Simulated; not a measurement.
# CH5AlOS: molecular dynamics, part 2 of 2

Purpose: to follow the molecule's vibrations and see whether its bonds hold. The start is relaxed first. Runs: 400 steps of 0.5 fs under a Langevin thermostat at 1000 K; 400 steps of 1 fs under a Langevin thermostat at 500 K. SMILES of the start: C[S][AlH][OH].

RHF/6-31G. Earlier steps stand in the parts before.

## Step 8: Run 2

400 steps of 1 fs under a Langevin thermostat at 500 K, from the relaxed start.

input.yaml

```yaml
crystal:
  periodic: [false, false, false]
  atoms:
    - { symbol: C, position_ang: [0.063262, 1.045531, -1.618686] }
    - { symbol: S, position_ang: [0.449574, 1.117423, 0.229275] }
    - { symbol: Al, position_ang: [-0.093983, -0.923695, 1.016132] }
    - { symbol: O, position_ang: [0.059934, -1.194714, 2.655563] }
    - { symbol: H, position_ang: [0.332719, 0.08852, -2.035395] }
    - { symbol: H, position_ang: [-0.984281, 1.24073, -1.775238] }
    - { symbol: H, position_ang: [0.653758, 1.820135, -2.077365] }
    - { symbol: H, position_ang: [-0.586126, -2.044271, 0.009243] }
    - { symbol: H, position_ang: [0.193644, -1.196059, 3.579471] }
basis:
  gaussian: { orbitals: "6-31G" }
hamiltonian:
  xc: hf
md:
  timestep: 1.0
  n_steps: 400
  ensemble: nvt_langevin
  temperature: 500.0
  initial_velocities: maxwell_boltzmann
  seed: 151747
  friction: 0.05
scf:
  lower_state_search: "off"
```

On the command line:

```bash
$ dft run input.yaml --threads 1 --pin off --max-ram 2048MiB --backend cpu --events-out ev --progress --plain --runs-dir out
```

Standard output, cut to the lines that bear on the results:

```text
Warning: RAYON_NUM_THREADS=1 ignored (pool sized by the plan → 1); use --threads N
[...]
Functional definition: HF
[...]
702 factors; integrals over basis functions are off by at most 1.5e-4 eV
[...]
mean field -20545.99999471 eV, -755.0515732266 hartree, gradient 1.4e-6 eV, S^2 0.000000; 0 other end points of the search recorded, 0 dependent functions left out
[...]
reference -20545.99999471 eV, -755.0515732266 hartree; 24, 24 occupied and 30, 30 virtual orbitals, 702 factors
md step     0: t =     0.00 fs  T =   444.4 K  F+E_penalty+E_count = -20545.99999471 eV  E_kin = 0.517040 eV  (26 SCF iters)
[...]
md step    25: t =    25.00 fs  T =   462.3 K  F+E_penalty+E_count = -20545.53610790 eV  E_kin = 0.537791 eV  (25 SCF iters)
[...]
md step    50: t =    50.00 fs  T =   464.3 K  F+E_penalty+E_count = -20545.53867642 eV  E_kin = 0.540135 eV  (25 SCF iters)
[...]
md step    75: t =    75.00 fs  T =   628.1 K  F+E_penalty+E_count = -20545.41311724 eV  E_kin = 0.730706 eV  (25 SCF iters)
[...]
md step    98: t =    98.00 fs  T =   480.8 K  F+E_penalty+E_count = -20545.63651698 eV  E_kin = 0.559372 eV  (25 SCF iters)
md step    99: t =    99.00 fs  T =   445.4 K  F+E_penalty+E_count = -20545.62775098 eV  E_kin = 0.518202 eV  (25 SCF iters)
```

## Step 9: More of the same log: dynamics from the start

The log, continued, cut to the lines that bear on the results:

```text
md step   100: t =   100.00 fs  T =   498.5 K  F+E_penalty+E_count = -20545.62616695 eV  E_kin = 0.579951 eV  (25 SCF iters)
[...]
md step   132: t =   132.00 fs  T =   300.0 K  F+E_penalty+E_count = -20545.67848181 eV  E_kin = 0.349037 eV  (25 SCF iters)
[...]
md step   164: t =   164.00 fs  T =   300.6 K  F+E_penalty+E_count = -20545.31546703 eV  E_kin = 0.349703 eV  (25 SCF iters)
[...]
md step   196: t =   196.00 fs  T =   405.9 K  F+E_penalty+E_count = -20545.53865870 eV  E_kin = 0.472237 eV  (25 SCF iters)
[...]
md step   228: t =   228.00 fs  T =   450.2 K  F+E_penalty+E_count = -20545.58231188 eV  E_kin = 0.523761 eV  (25 SCF iters)
md step   229: t =   229.00 fs  T =   507.6 K  F+E_penalty+E_count = -20545.58736281 eV  E_kin = 0.590457 eV  (25 SCF iters)
```

## Step 10: The log goes on: dynamics from the start

Output, continued, cut to the lines that bear on the results:

```text
md step   230: t =   230.00 fs  T =   612.8 K  F+E_penalty+E_count = -20545.60486846 eV  E_kin = 0.712903 eV  (25 SCF iters)
[...]
md step   256: t =   256.00 fs  T =   521.2 K  F+E_penalty+E_count = -20545.58829980 eV  E_kin = 0.606389 eV  (25 SCF iters)
[...]
md step   282: t =   282.00 fs  T =   714.3 K  F+E_penalty+E_count = -20545.41712693 eV  E_kin = 0.830953 eV  (25 SCF iters)
[...]
md step   308: t =   308.00 fs  T =   425.8 K  F+E_penalty+E_count = -20545.43779142 eV  E_kin = 0.495393 eV  (25 SCF iters)
[...]
md step   399: t =   399.00 fs  T =   447.1 K  F+E_penalty+E_count = -20545.70181977 eV  E_kin = 0.520080 eV  (25 SCF iters)
[...]
md step   400: t =   400.00 fs  T =   438.1 K  F+E_penalty+E_count = -20545.66769874 eV  E_kin = 0.509708 eV  (25 SCF iters)
Total energy: -20545.66769874 eV, -755.0393615750 hartree
Atom 0 at     0.496665     0.642206    -2.018080 Å, force     0.460184    -0.753674    -1.120654 eV/Å
Atom 1 at     1.247358     0.520103    -0.217359 Å, force     0.443940     0.711005    -1.785519 eV/Å
Atom 2 at    -0.312448    -0.689118     0.680411 Å, force    -0.447482    -1.548629     2.033626 eV/Å
Atom 3 at    -0.052699    -1.601248     2.111271 Å, force    -0.096709     0.672439    -0.706071 eV/Å
Atom 4 at     1.289874     0.850959    -2.745181 Å, force     0.019679     0.419201     0.954748 eV/Å
Atom 5 at     0.140519    -0.335099    -2.401332 Å, force    -0.202864     0.737932     0.962881 eV/Å
Atom 6 at    -0.265881     1.414205    -2.102513 Å, force     0.246405    -0.400246     0.377148 eV/Å
Atom 7 at    -1.717314    -0.780233     0.030300 Å, force    -0.454316     0.002203    -0.343571 eV/Å
Atom 8 at     0.040699    -2.014641     2.950896 Å, force     0.031163     0.159769    -0.372587 eV/Å
Dipole moment:    -0.339569    -0.142298    -0.123934 e Å
Checks for a lower state left out: stability, starts, cluster_reference, orbital_swaps, neighbouring_geometries, increment
```

It took 5.1 min on 1 thread of an Arm CPU, shared host; peak memory 0.23 GiB.

## Step 11: Frames and traces

One step in 16; energies are changes from step 0:

```tsv
time (fs)	T (K)	potential energy change (meV/atom)
0.0	444	0.0
16.0	530	26.2
32.0	792	43.9
48.0	442	61.5
64.0	698	62.3
80.0	493	54.9
96.0	581	46.5
112.0	499	50.9
128.0	273	28.8
144.0	451	37.2
160.0	417	48.2
176.0	396	54.5
192.0	274	67.4
208.0	559	61.4
224.0	485	59.6
240.0	592	56.4
256.0	521	45.7
272.0	446	91.9
288.0	551	76.2
304.0	486	63.0
320.0	274	77.3
336.0	663	56.0
352.0	567	65.0
368.0	588	34.1
384.0	499	40.5
400.0	438	36.9
```

time (fs), T (K) and a bar:
```
      0.0        444 ########
     17.0        536 #############
     35.0        746 ##########################
     52.0        686 ######################
     70.0        809 ##############################
     87.0        356 ##
    104.0        569 ###############
    122.0        412 ######
    139.0        380 ####
    157.0        473 ##########
    174.0        383 ####
    191.0        317 
    209.0        503 ###########
    226.0        396 #####
    243.0        462 #########
    261.0        563 ###############
    278.0        528 #############
    296.0        634 ###################
    313.0        516 ############
    330.0        619 ##################
    348.0        600 #################
    365.0        540 ##############
    383.0        522 ############
    400.0        438 #######
```

## Step 12: Snapshots as a file

Positions (Å) and forces (eV/Å):

```xyz
9
time_fs=50.0 T=464 dE=0.4613
C    -0.211    1.007   -1.663    0.045   -0.954    1.978
S     0.549    1.142    0.095   -0.112   -0.701   -0.206
Al   -0.295   -0.783    1.029   -0.170   -0.282   -1.022
O     0.471   -1.265    2.423   -0.181   -0.310    0.707
H     0.475    0.779   -2.399    2.040    0.274   -1.107
H    -0.799    0.115   -1.655   -1.343    0.410   -0.073
H    -0.647    1.952   -1.787   -1.109    0.506   -0.615
H    -1.413   -1.758    0.194    0.790    0.886    0.651
H     0.701   -1.638    3.254    0.040    0.170   -0.313
9
time_fs=100.0 T=499 dE=0.3738
C    -0.090    0.850   -1.705    0.611    0.850    1.450
S     0.678    1.101    0.027   -0.068   -0.203    0.827
Al   -0.128   -0.695    1.169    0.364   -0.569    0.378
O     0.534   -1.583    2.486    1.389    0.723    1.072
H     0.816    0.924   -2.259   -0.318   -0.439   -1.103
H    -0.644   -0.050   -1.719    0.004   -0.874   -0.531
H    -0.753    1.666   -1.858   -0.172    0.495   -0.325
H    -1.397   -1.349    0.532   -0.311   -0.080   -0.146
H     1.201   -1.647    3.201   -1.500    0.096   -1.621
9
time_fs=150.0 T=480 dE=0.3947
C     0.201    0.758   -1.655   -0.093    1.951    0.663
S     0.898    1.174    0.055    0.532   -0.780    0.622
Al   -0.052   -0.639    1.083    0.831    0.927    0.304
O     0.617   -1.393    2.402   -1.058    1.020   -1.954
H     0.974    0.984   -2.372   -0.396    0.255   -0.069
H    -0.085   -0.242   -1.737   -0.403   -1.357   -0.164
H    -0.671    1.408   -1.649    0.335   -0.332   -1.139
H    -1.386   -0.949    0.403   -0.759   -0.566   -0.271
H     0.959   -1.805    3.125    1.012   -1.118    2.008
9
time_fs=200.0 T=429 dE=0.4038
C     0.366    0.586   -1.565   -0.430   -0.534    1.030
S     1.076    1.154    0.118   -0.211   -0.077   -0.313
Al   -0.118   -0.514    1.046    0.000    0.234    0.238
O     0.695   -1.345    2.222    0.371   -0.888    1.443
H     0.823    1.141   -2.336   -0.122    0.858   -0.614
H     0.644   -0.434   -1.716    0.147   -0.502   -0.189
H    -0.717    0.633   -1.480    0.385    0.427   -0.757
H    -1.581   -0.906    0.539    0.207    0.076    0.001
H     1.091   -1.772    2.971   -0.348    0.406   -0.840
9
time_fs=250.0 T=625 dE=0.5021
C     0.626    0.777   -1.775   -0.064    1.157   -1.065
S     1.142    0.969   -0.014   -0.359   -0.581    1.447
Al   -0.188   -0.580    1.058    0.199    1.716   -2.081
O     0.388   -1.730    2.025    1.693   -1.581    2.870
H     0.735    1.801   -2.126    0.019   -0.523   -0.477
H     1.321    0.125   -2.267    0.060   -0.055   -0.177
H    -0.389    0.476   -1.998    0.027   -0.167    0.571
H    -1.606   -0.861    0.632   -1.291    0.183   -0.493
H     0.906   -2.054    2.745   -0.283   -0.148   -0.595
9
time_fs=300.0 T=394 dE=0.6685
C     0.753    0.708   -1.871   -0.779    1.197   -1.155
S     1.164    0.932    0.068   -0.386   -0.458   -1.685
Al   -0.382   -0.567    0.923    2.096   -0.712    0.888
O     0.052   -1.874    1.921   -0.812    2.512   -1.728
H     1.057    1.569   -2.541    0.061   -0.725    1.853
H     1.258   -0.153   -2.320   -0.439    0.096    0.823
H    -0.356    0.693   -2.013    1.199   -0.493    0.372
H    -1.841   -0.450    0.699   -1.749    0.336   -0.515
H     0.340   -2.612    2.354    0.809   -1.752    1.147
9
time_fs=350.0 T=463 dE=0.7501
C     0.538    0.727   -2.026   -0.282    2.063    0.402
S     1.214    0.772   -0.046   -0.425   -0.017   -2.379
Al   -0.414   -0.526    0.791    1.331   -1.677    1.051
O    -0.025   -1.871    1.832    1.171    0.108    0.464
H     1.097    1.571   -2.585   -0.951   -1.976    1.369
H     0.618   -0.244   -2.501    0.705    0.166    0.445
H    -0.545    0.972   -1.989    1.100    0.032    0.107
H    -1.821   -0.492    0.246   -1.159    0.198   -0.365
H     0.659   -2.361    2.330   -1.489    1.104   -1.094
9
time_fs=400.0 T=438 dE=0.3323
C     0.497    0.642   -2.018    0.460   -0.754   -1.121
S     1.247    0.520   -0.217    0.444    0.711   -1.786
Al   -0.312   -0.689    0.680   -0.448   -1.549    2.034
O    -0.053   -1.601    2.111   -0.097    0.672   -0.706
H     1.290    0.851   -2.745    0.020    0.419    0.955
H     0.141   -0.335   -2.401   -0.203    0.738    0.963
H    -0.266    1.414   -2.103    0.246   -0.400    0.377
H    -1.717   -0.780    0.030   -0.454    0.002   -0.344
H     0.041   -2.015    2.951    0.031    0.160   -0.373
```

Reading of run 2. Against a set 500 K the second half averages 514 K with a spread of 105 K. The bonds all hold.

## Step 13: Results

The summary covers parts 1 to 2.

| quantity | value |
| --- | --- |
| relaxation of the start | 13 moves, 1.234 eV lower |
| run 1: length | 400 steps of 0.5 fs |
| run 1: temperature, first and last step | 889 and 1180 K |
| run 1: temperature, second half | mean 845 K, from 454 to 1224 K |
| run 1: potential energy, second half | +74 meV/atom from this run's first step |
| run 1: bonds formed or broken | 0 |
| run 2: length | 400 steps of 1 fs |
| run 2: temperature, first and last step | 444 and 438 K |
| run 2: temperature, second half | mean 514 K, from 254 to 879 K |
| run 2: potential energy, second half | +58 meV/atom from this run's first step |
| run 2: bonds formed or broken | 0 |

In words: Mean temperatures of the second halves: 845 K, 514 K. No bond formed or broke in any run. 400 fs on 9 atoms is far too short and small for converged averages. The nuclei move classically, without zero-point motion, which matters most for hydrogen. The basis is very small, so the numbers are rough.
